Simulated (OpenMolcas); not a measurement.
**A workflow on C7H14 (1,trans-3-dimethylcyclopentane)**

Wanted: a single-point energy (HF/ANO-XS-MB), then the energy (CASSCF(4,4)/ANO-XS-VDZ), then the energy (CASPT2(4,4)/ANO-XS-VDZ) of C7H14 (1,trans-3-dimethylcyclopentane). 

Program for the calculation: OpenMolcas 26.06.

## 1. The structure to begin with

C7H14 has 21 atoms, charge 0, and is taken as a singlet. As SMILES, `C[C@@H]1CC[C@@H](C)C1`. The shape is that of a GFN2-xTB optimisation. This is one conformer, not always the lowest.

Some bond lengths: C1–C2 1.522 Å, C2–C3 1.532 Å, C3–C4 1.523 Å, C4–C5 1.532 Å, C5–C6 1.522 Å, C2–C7 1.542 Å, C5–C7 1.542 Å, C1–H8 1.088 Å, C1–H9 1.088 Å, C1–H10 1.088 Å, C2–H11 1.095 Å, C3–H12 1.089 Å, C3–H13 1.092 Å, C4–H14 1.089 Å, C4–H15 1.092 Å, C5–H16 1.095 Å. Some angles: C1–C2–C3 113.1°, C1–C2–C7 113.1°, C3–C2–C7 104.5°, C2–C3–C4 103.4°, C3–C4–C5 103.4°, C4–C5–C6 113.1°, C4–C5–C7 104.5°, C6–C5–C7 113.1°, C2–C7–C5 106.9°, C1–C2–H11 108.5°.

## 2. The energy at HF/ANO-XS-MB (DKH2) (run 1)

input.xyz reads:

```xyz
21

C      0.328070    -2.516430     0.428160
C      0.362960    -1.007780     0.629700
C     -0.989530    -0.427610     1.056760
C     -0.894210     1.034290     0.639540
C     -0.236550     0.966590    -0.742890
C      0.457270     2.263000    -1.137540
C      0.727450    -0.233580    -0.653140
H      0.050090    -3.017280     1.353280
H      1.304430    -2.883840     0.119180
H     -0.398380    -2.782080    -0.337400
H      1.098870    -0.778340     1.407070
H     -1.177240    -0.553480     2.122470
H     -1.793300    -0.918960     0.504930
H     -1.862640     1.532670     0.614550
H     -0.245760     1.575950     1.331080
H     -1.011800     0.748100    -1.484420
H     -0.257610     3.082470    -1.171390
H      1.233040     2.514750    -0.416970
H      0.916650     2.167650    -2.119100
H      1.761790     0.108150    -0.614620
H      0.626400    -0.874230    -1.529260
```

step1.inp reads:

```
* C7H14 Hartree-Fock
>>> EXPORT MOLCAS_PRINT=2

&GATEWAY
  Coord = input.xyz
  Basis = ANO-XS-MB
  Group = NoSym

&SEWARD
  Relativistic = R02E00

&SCF
  PrOrbitals = 1 1
```

On the command line:

```
export MOLCAS_MEM=1860
pymolcas step1.inp > step1.log
```

Standard output (excerpt; [...] marks lines left out):

```text
--- Start Module: gateway ---
[...]
--- Stop Module: gateway /rc=_RC_ALL_IS_WELL_ ---
--- Start Module: seward ---
[...]
      Basis functions           49
--- Stop Module: seward /rc=_RC_ALL_IS_WELL_ ---
[...]
--- Start Module: scf ---
[...]
       Convergence after   8 Iterations
[...]
::    Total SCF energy                               -272.6205735309
[...]
      Total spin, S                                     0.0000000000
[...]
      Total electronic charge=   56.000000
      Total            charge=   -0.000000
[...]
      Dipole Moment (debye):
      Origin of the operator (angstrom)=   -0.0274    0.0088    0.0247
                   X=  8.3168E-03               Y= -2.2508E-03               Z= -6.5704E-03           Total=  1.0835E-02
      Quadrupole Moment (debye*angstrom):
[...]
--- Stop Module: scf /rc=_RC_ALL_IS_WELL_ ---
[...]
```

It took 2.5 s on 1 thread of Arm Neoverse V2, shared host; peak memory 0.38 GiB.

## 3. The energy at CASSCF(4,4)/ANO-XS-VDZ (DKH2, RICD fitting) (run 2)

input.xyz is that of step 2.

step2.inp reads:

```
* C7H14 CASSCF

&gateway
  coord = input.xyz
  basis = ANO-XS-MB
  group = NoSym

&seward
  relativistic = R02E00

&rasscf
  fileorb = $CurrDir/step1.ScfOrb
  spin = 1
  nactel = 4 0 0
  inactive = 26
  ras2 = 4
  orblisting = Nothing
>>> COPY $Project.RunFile RUNFIL1
>>> COPY $Project.RasOrb INPORB

&gateway
  coord = input.xyz
  basis = ANO-XS-VDZ
  group = NoSym
  ricd

&seward
  relativistic = R02E00
>>> COPY $Project.RunFile RUNFIL2

&expbas

&rasscf
  fileorb = $Project.ExpOrb
  spin = 1
  nactel = 4 0 0
  inactive = 26
  ras2 = 4
  orblisting = Nothing
```

On the command line:

```
export MOLCAS_MEM=1860
pymolcas step2.inp > step2.log
```

Standard output (excerpt; [...] marks lines left out):

```text
--- Start Module: gateway ---
[...]
--- Stop Module: gateway /rc=_RC_ALL_IS_WELL_ ---
[...]
      Basis functions           49
[...]
      Number of active orbitals                  4
[...]
      Spin quantum number                      0.0
[...]
      Active orbitals                            4
[...]
      Number of CSFs                            20
[...]
      Number of root(s) required                 1
[...]
      Convergence after 29 iterations
[...]
      printout of CI-coefficients larger than  0.05 for root  1
      energy=    -272.650017
      conf/sym  1111     Coeff  Weight
             1  2200  -0.99060 0.98128
             6  2020   0.06487 0.00421
             9  ud20  -0.05753 0.00331
            11  ud02   0.05805 0.00337
            14  0202   0.05224 0.00273
      Natural orbitals and occupation numbers for root  1
      sym 1:   1.983494   1.978882   0.019133   0.018490
      ************************************************************************************************************************
      *                                                    Final results                                                     *
[...]
::    RASSCF root number  1 Total energy:   -272.65001745
[...]
      Basis functions           91
[...]
--- Start Module: expbas ---
[...]
--- Stop Module: expbas /rc=_RC_ALL_IS_WELL_ ---
--- Start Module: rasscf ---
[...]
      Convergence after 11 iterations
[...]
      Natural orbitals and occupation numbers for root  1
      sym 1:   1.982072   1.978240   0.020168   0.019520
      ************************************************************************************************************************
      *                                                    Final results                                                     *
[...]
::    RASSCF root number  1 Total energy:   -273.25285817
[...]
      Total electronic charge=   56.000000
      Total            charge=   -0.000000
[...]
      Dipole Moment (debye):
      Origin of the operator (angstrom)=   -0.0274    0.0088    0.0247
                   X= -1.5369E-02               Y= -1.6931E-02               Z=  1.8069E-03           Total=  2.2938E-02
      Quadrupole Moment (debye*angstrom):
[...]
--- Stop Module: rasscf /rc=_RC_ALL_IS_WELL_ ---
[...]
```

Wall time 7.5 s (1 thread of Arm Neoverse V2, shared host); peak memory 0.38 GiB.

## 4. The energy at CASPT2(4,4)/ANO-XS-VDZ (DKH2, RICD fitting, ipea shift 0.25 Eh, pt2 variant SS) (run 3)

input.xyz is that of step 3.

step3.inp reads:

```
&GATEWAY
  Coord = input.xyz
  Basis = ANO-XS-VDZ
  Group = NoSym
  RICD

&SEWARD
  Relativistic = R02E00

&RASSCF
  FileOrb = $CurrDir/step2.RasOrb
  Spin = 1
  Nactel = 4 0 0
  Inactive = 26
  Ras2 = 4
  OrbListing = Nothing

&CASPT2
  Imaginary = 0.2
```

On the command line:

```
export MOLCAS_MEM=1860
pymolcas step3.inp > step3.log
```

Standard output (excerpt; [...] marks lines left out):

```text
--- Start Module: gateway ---
[...]
--- Stop Module: gateway /rc=_RC_ALL_IS_WELL_ ---
[...]
      Basis functions           91
[...]
--- Start Module: rasscf ---
[...]
      Number of active orbitals                  4
[...]
      Spin quantum number                      0.0
[...]
      Active orbitals                            4
[...]
      Number of CSFs                            20
[...]
      Number of root(s) required                 1
[...]
      Convergence after  4 iterations
[...]
      printout of CI-coefficients larger than  0.05 for root  1
      energy=    -273.252858
      conf/sym  1111     Coeff  Weight
             1  2200  -0.99008 0.98026
             6  2020   0.06562 0.00431
             9  ud20  -0.05905 0.00349
            11  ud02   0.06042 0.00365
            14  0202   0.05461 0.00298
      Natural orbitals and occupation numbers for root  1
      sym 1:   1.982072   1.978240   0.020168   0.019520
      ************************************************************************************************************************
      *                                                    Final results                                                     *
[...]
::    RASSCF root number  1 Total energy:   -273.25285817
[...]
      Total electronic charge=   56.000000
      Total            charge=   -0.000000
[...]
      Dipole Moment (debye):
      Origin of the operator (angstrom)=   -0.0274    0.0088    0.0247
                   X= -1.5366E-02               Y= -1.6935E-02               Z=  1.8127E-03           Total=  2.2939E-02
      Quadrupole Moment (debye*angstrom):
[...]
--- Stop Module: rasscf /rc=_RC_ALL_IS_WELL_ ---
[...]
--- Start Module: caspt2 ---
[...]
      E2 (Variational):          -0.6001409285
      Total energy:            -273.8529990955
[...]
      Reference weight:           0.81311
[...]
::    CASPT2 Root  1     Total energy:   -273.85299910
[...]
--- Stop Module: caspt2 /rc=_RC_ALL_IS_WELL_ ---
[...]
```

Wall time 4.8 s (1 thread of Arm Neoverse V2, shared host); peak memory 0.078 GiB.

## 5. Outcome

```
                                                     quantity          value
                            run 1, HF/ANO-XS-MB: total energy  -272.62057 Eh
                           run 1, HF/ANO-XS-MB: dipole moment         0.01 D
                             run 1, HF/ANO-XS-MB: HOMO energy      -14.09 eV
                             run 1, HF/ANO-XS-MB: LUMO energy        9.50 eV
                           run 1, HF/ANO-XS-MB: HOMO–LUMO gap       23.58 eV
                  run 2, CASSCF(4,4)/ANO-XS-VDZ: total energy  -273.25286 Eh
run 2, CASSCF(4,4)/ANO-XS-VDZ: dipole moment (CASSCF density)         0.02 D
                  run 3, CASPT2(4,4)/ANO-XS-VDZ: total energy  -273.85300 Eh
run 3, CASPT2(4,4)/ANO-XS-VDZ: dipole moment (CASSCF density)         0.02 D
```
